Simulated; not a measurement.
# Be2Rh3: a trial structure relaxed, part 4 of 4

Aim: relax a trial structure of Be2Rh3 and see where it ends.

DFT PBE, scalar-relativistic, plane waves, PAW. Earlier steps stand in the parts before.

**6. Variant: hubbard.sites [{species: Rh, l: d, u_eff: 1.0}], hubbard.double_counting fll**

input.yaml

```yaml
crystal:
  lattice:
    - [5.5573862005, 0.0, 0.0]
    - [-2.7786931003, 4.8128376283, 0.0]
    - [0.0, 0.0, 3.1118545569]
  atoms:
    - { symbol: Be, position: [0.3333333333, 0.6666666667, 0.0] }
    - { symbol: Be, position: [0.6666666667, 0.3333333333, 0.0] }
    - { symbol: Rh, position: [0.5, 0.0, 0.5], spin: 0.38 }
    - { symbol: Rh, position: [0.0, 0.5, 0.5], spin: 0.38 }
    - { symbol: Rh, position: [0.5, 0.5, 0.5], spin: 0.38 }
basis:
  ecutwfc: 420
kpoints:
  mp_grid: { grid: [12, 12, 12] }
hamiltonian:
  xc: pbe
  hubbard: { sites: [{ species: Rh, l: d, u_eff: 1.0 }], double_counting: fll }
scf:
  occupations: { method: gaussian, width: 0.1 }
output:
  forces: true
  eigenvalues: true
  stress: true
magnetization:
  spin_polarized: true
```

Started as:

```console
> dft run input.yaml --threads 1 --pin off --max-ram 2560MiB --backend cpu --events-out ev --progress --plain --runs-dir out
```

Output:

```text
Warning: RAYON_NUM_THREADS=1 ignored (pool sized by the plan → 1); use --threads N
Be: projections on atomic orbitals take those of the free atom [He] 2s2, of charge +0.00 (hamiltonian.pseudopotentials.projection_atoms); the dataset's partial waves leave at most 1.1e-9 of an orbital's norm unspanned inside its sphere
Rh: projections on atomic orbitals take those of the free atom [Ar 3d10] 4s2 4p6 4d8 5s1, of charge +0.00 (hamiltonian.pseudopotentials.projection_atoms); the dataset's partial waves leave at most 8.9e-6 of an orbital's norm unspanned inside its sphere
Engine: dft, x86_64-unknown-linux-gnu
Pseudopotentials: kind: paw
Pseudopotential: Be, paw, valence charge 2, recommended cutoff 420 eV (normal), Be.paw
Pseudopotential: Rh, paw, valence charge 17, recommended cutoff 420 eV (normal), Rh.paw
Functional definition: PBE
  parameter kappa = 0.804
  parameter beta = 0.06672455060314922
  exchange = pbe_x(kappa = kappa, mu = beta*pi^2/3)
  correlation = pbe_c(beta = beta)
Crystal: 5 atoms, lattice volume = 83.232 Å³
Basis set: ecut = 420 eV, 1631 PW (Γ), exchange–correlation on 80×80×48 points (8 copies of the dense FFT grid, shifted against one another)
Bands: 34, of which v1, the nominal top of the filled ones, is band 28 counted from 1 (27 counted from 0)
Symmetry: 24 space group operations
Space group: P6/mmm (ITA 191), of the structure as read, at distance tolerance 4.4e-5 Å
Magnetic group: BNS 191.233 (UNI 1463), of the structure as read, at distance tolerance 4.4e-5 Å
k-points: 133 of 1728
Non-local potential: Be, projectors of the file, l = 0: 2, l = 1: 2, l = 2: 1
Non-local potential: Rh, projectors of the file, l = 0: 3, l = 1: 2, l = 2: 2, l = 3: 1
PAW form: soft (Blöchl's): semilocal exchange-correlation on the pseudo side does not see the compensation charge
PAW one-centre angular grid: Be, 110 points (default); XC on 64 Gauss nodes
PAW one-centre angular grid: Rh, 590 points (default); XC on 64 Gauss nodes
Initial density: superposition of atomic densities (chi_scale 0.1, normalization cell, long waves kept (reshape's long-wave potential 0.00 eV rms))
Starting moments: Σ|m| = 1.14 μB on 3 of 5 sites
Initial wavefunctions: pseudopotential atomic-orbital guess
Functional: x = pbe(κ = 0.804, μ = 0.2195149727645171), c = pbe(β = 0.06672455060314922)
SCF iter   1: F=—  HF=-19393.263198 eV  |F-HF|=—  |Δ(HF+E_count)|=         —  Δρ=6.14e-2 (↑5.69e-2 ↓6.14e-2)  dr2=1.34e1  dr2_m=1.28e-1  M=1.365 μB ∫|m|=1.417 μB  β_m=1.00  ethr=3.10e-3  ⟨swp⟩=6.6  Hψ=38227  notcnv=0
preconditioner: auto → Kerker (q_TF=auto, 2.546 Å⁻¹)  [metal: Δε(μ)=0.001 eV  Ē_g=5.545 eV  σ=0.100 eV  W_gap=0.01  n_scr=26 (ndim 8)  ℏωp=22.7 eV  f_vac=0.106  D(μ)=8.23/eV (n_scr^D=100)]
spin=Collinear: Kerker preconditioning applied to the charge; magnetization (m = ρ↑ − ρ↓) channel mixes plain (no charge-response kernel on spin).
SCF iter   2: F=—  HF=-19391.025615 eV  |F-HF|=—  |Δ(HF+E_count)|=    2.24e0  Δρ=3.26e-2 (↑2.43e-2 ↓3.26e-2)  dr2=3.09e0  dr2_m=3.25e-2  M=1.597 μB ∫|m|=1.690 μB  β_m=1.00  ethr=3.10e-3  ⟨swp⟩=2.2  Hψ=17260  notcnv=0  defer=291
SCF iter   3: F=—  HF=-19390.465706 eV  |F-HF|=—  |Δ(HF+E_count)|=   5.60e-1  Δρ=1.26e-2 (↑1.02e-2 ↓1.26e-2)  dr2=5.40e-1  dr2_m=3.10e-3  M=1.572 μB ∫|m|=1.676 μB  β_m=0.30  ethr=3.10e-3  ⟨swp⟩=2.1  Hψ=14881  notcnv=0  defer=301
SCF iter   4: F=—  HF=-19390.398210 eV  |F-HF|=—  |Δ(HF+E_count)|=   6.75e-2  Δρ=4.79e-3 (↑4.79e-3 ↓4.19e-3)  dr2=1.19e-1  dr2_m=1.08e-3  M=1.559 μB ∫|m|=1.666 μB  β_m=0.30  ethr=9.82e-4  ⟨swp⟩=3.0  Hψ=19084  notcnv=0  defer=319
SCF iter   5: F=—  HF=-19390.395492 eV  |F-HF|=—  |Δ(HF+E_count)|=   2.72e-3  Δρ=4.67e-3 (↑4.67e-3 ↓2.90e-3)  dr2=5.52e-2  dr2_m=1.68e-3  M=1.539 μB ∫|m|=1.648 μB  β_m=0.30  ethr=2.16e-4  ⟨swp⟩=1.9  Hψ=9848  notcnv=0  defer=319
SCF iter   6: F=—  HF=-19390.400894 eV  |F-HF|=—  |Δ(HF+E_count)|=   5.40e-3  Δρ=3.67e-3 (↑2.17e-3 ↓3.67e-3)  dr2=1.37e-2  dr2_m=3.24e-3  M=1.536 μB ∫|m|=1.654 μB  β_m=0.30  ethr=1.00e-4  ⟨swp⟩=2.8  Hψ=15890  notcnv=0  defer=319
SCF iter   7: F=—  HF=-19390.411385 eV  |F-HF|=—  |Δ(HF+E_count)|=   1.05e-2  Δρ=3.42e-3 (↑1.36e-3 ↓3.42e-3)  dr2=5.51e-3  dr2_m=3.16e-3  M=1.539 μB ∫|m|=1.661 μB  β_m=1.00  ethr=2.50e-5  ⟨swp⟩=1.0  Hψ=8769  notcnv=0  defer=319
SCF iter   8: F=—  HF=-19390.418584 eV  |F-HF|=—  |Δ(HF+E_count)|=   7.20e-3  Δρ=1.07e-3 (↑1.01e-3 ↓1.07e-3)  dr2=8.62e-4  dr2_m=4.11e-4  M=1.548 μB ∫|m|=1.674 μB  β_m=1.00  ethr=1.00e-5  ⟨swp⟩=2.2  Hψ=13732  notcnv=0  defer=319
SCF iter   9: F=—  HF=-19390.423795 eV  |F-HF|=—  |Δ(HF+E_count)|=   5.21e-3  Δρ=7.46e-4 (↑5.27e-4 ↓7.46e-4)  dr2=2.21e-4  dr2_m=2.02e-4  M=1.557 μB ∫|m|=1.686 μB  β_m=1.00  ethr=1.57e-6  ⟨swp⟩=2.0  Hψ=16038  notcnv=0  defer=319
SCF iter  10: F=—  HF=-19390.426649 eV  |F-HF|=—  |Δ(HF+E_count)|=   2.85e-3  Δρ=5.18e-4 (↑3.33e-4 ↓5.18e-4)  dr2=3.26e-5  dr2_m=1.18e-4  M=1.564 μB ∫|m|=1.695 μB  β_m=1.00  ethr=4.01e-7  ⟨swp⟩=2.5  Hψ=16582  notcnv=0  defer=318
SCF iter  11: F=—  HF=-19390.428404 eV  |F-HF|=—  |Δ(HF+E_count)|=   1.76e-3  Δρ=7.20e-4 (↑1.16e-4 ↓7.20e-4)  dr2=9.79e-5  dr2_m=1.16e-4  M=1.571 μB ∫|m|=1.703 μB  β_m=1.00  ethr=5.93e-8  ⟨swp⟩=2.5  Hψ=16943  notcnv=0  defer=319
SCF iter  12: F=—  HF=-19390.429514 eV  |F-HF|=—  |Δ(HF+E_count)|=   1.11e-3  Δρ=7.05e-4 (↑1.42e-4 ↓7.05e-4)  dr2=1.35e-4  dr2_m=7.25e-5  M=1.576 μB ∫|m|=1.710 μB  β_m=1.00  ethr=5.93e-8  ⟨swp⟩=2.2  Hψ=16399  notcnv=0  defer=318
SCF iter  13: F=—  HF=-19390.430348 eV  |F-HF|=—  |Δ(HF+E_count)|=   8.34e-4  Δρ=1.01e-3 (↑4.76e-4 ↓1.01e-3)  dr2=4.41e-4  dr2_m=6.03e-5  M=1.582 μB ∫|m|=1.717 μB  β_m=0.30  ethr=5.93e-8  ⟨swp⟩=2.5  Hψ=16482  notcnv=0  defer=318
Mixer restart at iter 13: flushing history
spin-set hold released at iteration 13 (site moments contracting): the magnetisation degrees of freedom join the quasi-Newton model from the next iteration; the mixer history was flushed
SCF iter  14: F=—  HF=-19390.430924 eV  |F-HF|=—  |Δ(HF+E_count)|=   5.77e-4  Δρ=9.79e-4 (↑3.31e-4 ↓9.79e-4)  dr2=3.47e-4  dr2_m=9.26e-5  M=1.585 μB ∫|m|=1.721 μB  β_m=0.46  ethr=5.93e-8  ⟨swp⟩=2.5  Hψ=15266  notcnv=0  defer=318
SCF iter  15: F=—  HF=-19390.431830 eV  |F-HF|=—  |Δ(HF+E_count)|=   9.06e-4  Δρ=5.91e-4 (↑1.46e-4 ↓5.91e-4)  dr2=1.02e-4  dr2_m=7.50e-5  M=1.596 μB ∫|m|=1.734 μB  β_m=0.82  ethr=5.93e-8  ⟨swp⟩=2.8  Hψ=18229  notcnv=0  defer=317
SCF iter  16: F=—  HF=-19390.431963 eV  |F-HF|=—  |Δ(HF+E_count)|=   1.33e-4  Δρ=9.34e-5 (↑6.04e-5 ↓9.34e-5)  dr2=1.50e-5  dr2_m=2.66e-6  M=1.604 μB ∫|m|=1.744 μB  β_m=0.91  ethr=5.93e-8  ⟨swp⟩=2.8  Hψ=17596  notcnv=0  defer=317
SCF iter  17: F=—  HF=-19390.431964 eV  |F-HF|=—  |Δ(HF+E_count)|=   9.45e-7  Δρ=3.80e-5 (↑3.12e-5 ↓3.80e-5)  dr2=5.28e-6  dr2_m=3.13e-7  M=1.606 μB ∫|m|=1.745 μB  β_m=0.96  ethr=2.72e-8  ⟨swp⟩=2.1  Hψ=13651  notcnv=0  defer=316
SCF iter  18: F=—  HF=-19390.431964 eV  |F-HF|=—  |Δ(HF+E_count)|=   2.92e-7  Δρ=2.44e-5 (↑1.96e-5 ↓2.44e-5)  dr2=3.12e-6  dr2_m=4.08e-8  M=1.606 μB ∫|m|=1.745 μB  β_m=0.91  ethr=9.61e-9  ⟨swp⟩=2.0  Hψ=12776  notcnv=0  defer=316
SCF iter  19: F=—  HF=-19390.431964 eV  |F-HF|=—  |Δ(HF+E_count)|=   1.05e-7  Δρ=9.64e-6 (↑8.26e-6 ↓9.64e-6)  dr2=4.57e-7  dr2_m=2.32e-8  M=1.606 μB ∫|m|=1.745 μB  β_m=0.95  ethr=5.68e-9  ⟨swp⟩=2.2  Hψ=12108  notcnv=0  defer=316
iter 20 did not close the SCF: its close was put off for a magnetic moment that had not settled (scf_convergence_deferred on its scf_iter line)
SCF iter  20: F=-19390.431965 eV  HF=-19390.431965 eV  |F-HF|=7.17e-8  |Δ(HF+E_count)|=   6.59e-7  Δρ=5.51e-6 (↑3.50e-6 ↓5.51e-6)  dr2=3.37e-8  dr2_m=2.96e-9  M=1.606 μB ∫|m|=1.745 μB  β_m=0.98  ethr=1.82e-10  ⟨swp⟩=9.2  Hψ=40228  notcnv=0
SCF iter  21: F=-19390.431965 eV  HF=-19390.431965 eV  |F-HF|=1.70e-8  |Δ(HF+E_count)|=   7.13e-8  Δρ=1.96e-6 (↑1.07e-6 ↓1.96e-6)  dr2=5.11e-9  dr2_m=6.23e-10  M=1.606 μB ∫|m|=1.745 μB  ethr=6.13e-11  ⟨swp⟩=2.0  Hψ=30613  notcnv=0
SCF 1 converged in 21 iterations: F = -19390.431965 eV  dr2 = 5.11e-9
SCF converged after 21 iterations
Magnetization: 1.6056 μB (28.3028 up, 26.6972 down)
Absolute magnetization: 1.7286 μB (∫|ρ↑−ρ↓|, with the PAW one-centre terms)
Spin contamination: 0.0406 ħ² per cell (⟨S²⟩ above its minimum at these occupations)
Per-site moments (μB) at R_I (Å): [(-0.01844807576097904, 0.9218818041393106), (-0.018448075760978917, 0.9218818041393106), (0.45670537115484683, 0.9218818041393106), (0.45670537115484666, 0.9218818041393106), (0.45670537115484694, 0.9218818041393111)]
Free energy (F): -19390.431965 eV
Harris-Foulkes:  -19390.431965 eV  (|F-HF|=1.70e-8)
Internal energy: -19390.410183 eV  (E = F + TS)
E sigma→0 (E₀):  -19390.421074 eV
Entropy (-TS):   -0.021782 eV (-4.356 meV/atom)
Fermi energy:    10.140251 eV
--- Per-component energies (eV) ---
  E_band       = -798.070682
  E_kinetic    = 1762.830249
  E_local      = -8042.194844  (includes V_loc(G=0)·N_el)
  E_nonlocal   = 1082.827261
  E_hartree    = 3051.914926
  E_xc         = -701.739216
  E_vxc        = -872.258585  (∫ρ·V_xc dr)
  E_hubbard    = 1.593119  (on-site DFT+U / exact-exchange correction)
  E_vhub       = -9.696827  (the Hubbard potential's part of the band-sum identity)
  E_paw        = -10884.564773  (= ΣΔE_a)
  E_vpaw       = -823.407803  (= ΣTr[D̂ρ^β])
  E_aug_tail   = 0.002721  (compensation charges beyond the density's cutoff)
  E_ewald      = -5661.079626
  E_smearing   = -0.021782  (= −TS)
  E_closure    = 0.000000  (closes the sum)
  Σ components = -19390.431965   (vs F -19390.431965, Δ=0.00e0)
--- Forces (eV/Å), atoms counted from 1 ---
  atom   1  Be     0.00000000    -0.00000000     0.00000000
  atom   2  Be     0.00000000     0.00000000     0.00000000
  atom   3  Rh     0.00000000    -0.00000000     0.00000000
  atom   4  Rh    -0.00000000     0.00000000     0.00000000
  atom   5  Rh    -0.00000000     0.00000000     0.00000000
  max |Σ_I F_I| component: 4.63e-18 eV/Å
--- Stress (GPa, compression-positive) ---
       -0.140314       0.000000       0.000000
        0.000000      -0.140314       0.000000
        0.000000       0.000000       1.821248
  P = ⅓ Tr σ = 0.5135 GPa (5.135 kbar)
--- Band table (eV; the first three rows and the last of 266) ---
  k-point 0 ↑: bands = ["-67.5333", "-67.4958", "-67.4958", "-36.0571", "-35.7422", "-35.7422", "-35.3377", "-35.3377", "-35.2271", "-35.1724", "-35.1273", "-35.1273", "3.0697", "5.8708", "5.9843", "5.9843", "6.1058", "7.0112", "7.0112", "7.3221", "8.5146", "8.5146", "8.9171", "9.1250", "9.1250", "9.6619", "9.6619", "9.9251", "11.0520", "11.8077", "11.8077", "14.4202", "14.4202", "15.3827"]
  k-point 1 ↑: bands = ["-67.5330", "-67.4954", "-67.4954", "-36.0567", "-35.7417", "-35.7417", "-35.3373", "-35.3373", "-35.2267", "-35.1784", "-35.1332", "-35.1332", "3.1403", "5.9307", "5.9485", "6.0880", "6.0880", "7.0893", "7.0893", "7.3556", "8.2635", "8.2635", "9.0887", "9.1343", "9.1343", "9.5891", "9.5891", "9.8729", "11.0544", "12.1640", "12.1640", "14.3748", "14.3748", "15.1773"]
  k-point 2 ↑: bands = ["-67.5322", "-67.4942", "-67.4942", "-36.0556", "-35.7401", "-35.7401", "-35.3360", "-35.3360", "-35.2256", "-35.1949", "-35.1493", "-35.1493", "3.3236", "5.5894", "6.1305", "6.3375", "6.3375", "7.3692", "7.3692", "7.4488", "7.7348", "7.7348", "9.1609", "9.1609", "9.3997", "9.3997", "9.4858", "9.7339", "11.0611", "13.0046", "13.0046", "14.2223", "14.2223", "14.5945"]
  k-point 132 ↓: bands = ["-67.1138", "-67.1138", "-67.0938", "-35.3704", "-35.3704", "-35.1924", "-35.0286", "-35.0286", "-35.0050", "-34.8509", "-34.7791", "-34.7791", "5.6143", "5.6143", "6.2726", "6.2726", "7.1452", "7.6477", "7.6895", "8.2156", "8.2156", "8.8042", "8.8042", "9.9371", "9.9371", "10.1132", "10.6828", "11.1837", "11.1837", "12.0631", "12.0631", "13.0436", "14.0678", "19.5499"]
Occupation matrices written to <dir>
```

Run time: 87 s. Hardware: 1 thread of Intel Xeon Platinum 8375C at 2.90GHz (Ice Lake), shared host; peak memory 0.97 GiB.

| run | ending | energy change | pressure (GPa) | gap (eV) | abs. moment (μB) | force (eV/Å) | cycles | time |
| --- | --- | --- | --- | --- | --- | --- | --- | --- |
| step 5 | converged | 0 | 0.0 | 0.00 | 1.11 | 0.00 | - | 6.5 min |
| variant | converged | +335.8 meV/atom (Hubbard term changed: no physical gain or loss) | 0.5 | 0.00 | 1.73 | 0.00 | 21 | 87 s |

Changing the Hubbard U and double counting of the Hubbard term moves the energy by +335.8 meV/atom, and the pressure goes from 0.0 to 0.5 GPa and the absolute moment goes from 1.11 to 1.73 μB. The U term adds an energy of its own, so the shift says nothing about which run is better.

**7. Summary of results**

This closing draws on all 4 parts. Changes of volume or cell count from the first structure of part 1.

| quantity | value |
| --- | --- |
| symmetry at the end (tolerance 0.05 Å) | space group P6/mmm (No. 191) |
| conventional cell | a = 5.557 Å, b = 5.557 Å, c = 3.112 Å, α = 90.00°, β = 90.00°, γ = 120.00° |
| volume | 16.65 Å³/atom |
| energy over the elements | +0.42 eV/atom |
| gap on the mesh | none (metal) |
| total moment | 1.03 μB/cell |

**Reading.** The space group P6/mmm (No. 191) is kept, and the volume per atom grows by 105.3 % from the first guess. The formation energy is positive, so the separate elements lie lower. No finished test with a distortion of lower symmetry is shown, so the end may be a saddle point. Other magnetic orders were not searched.
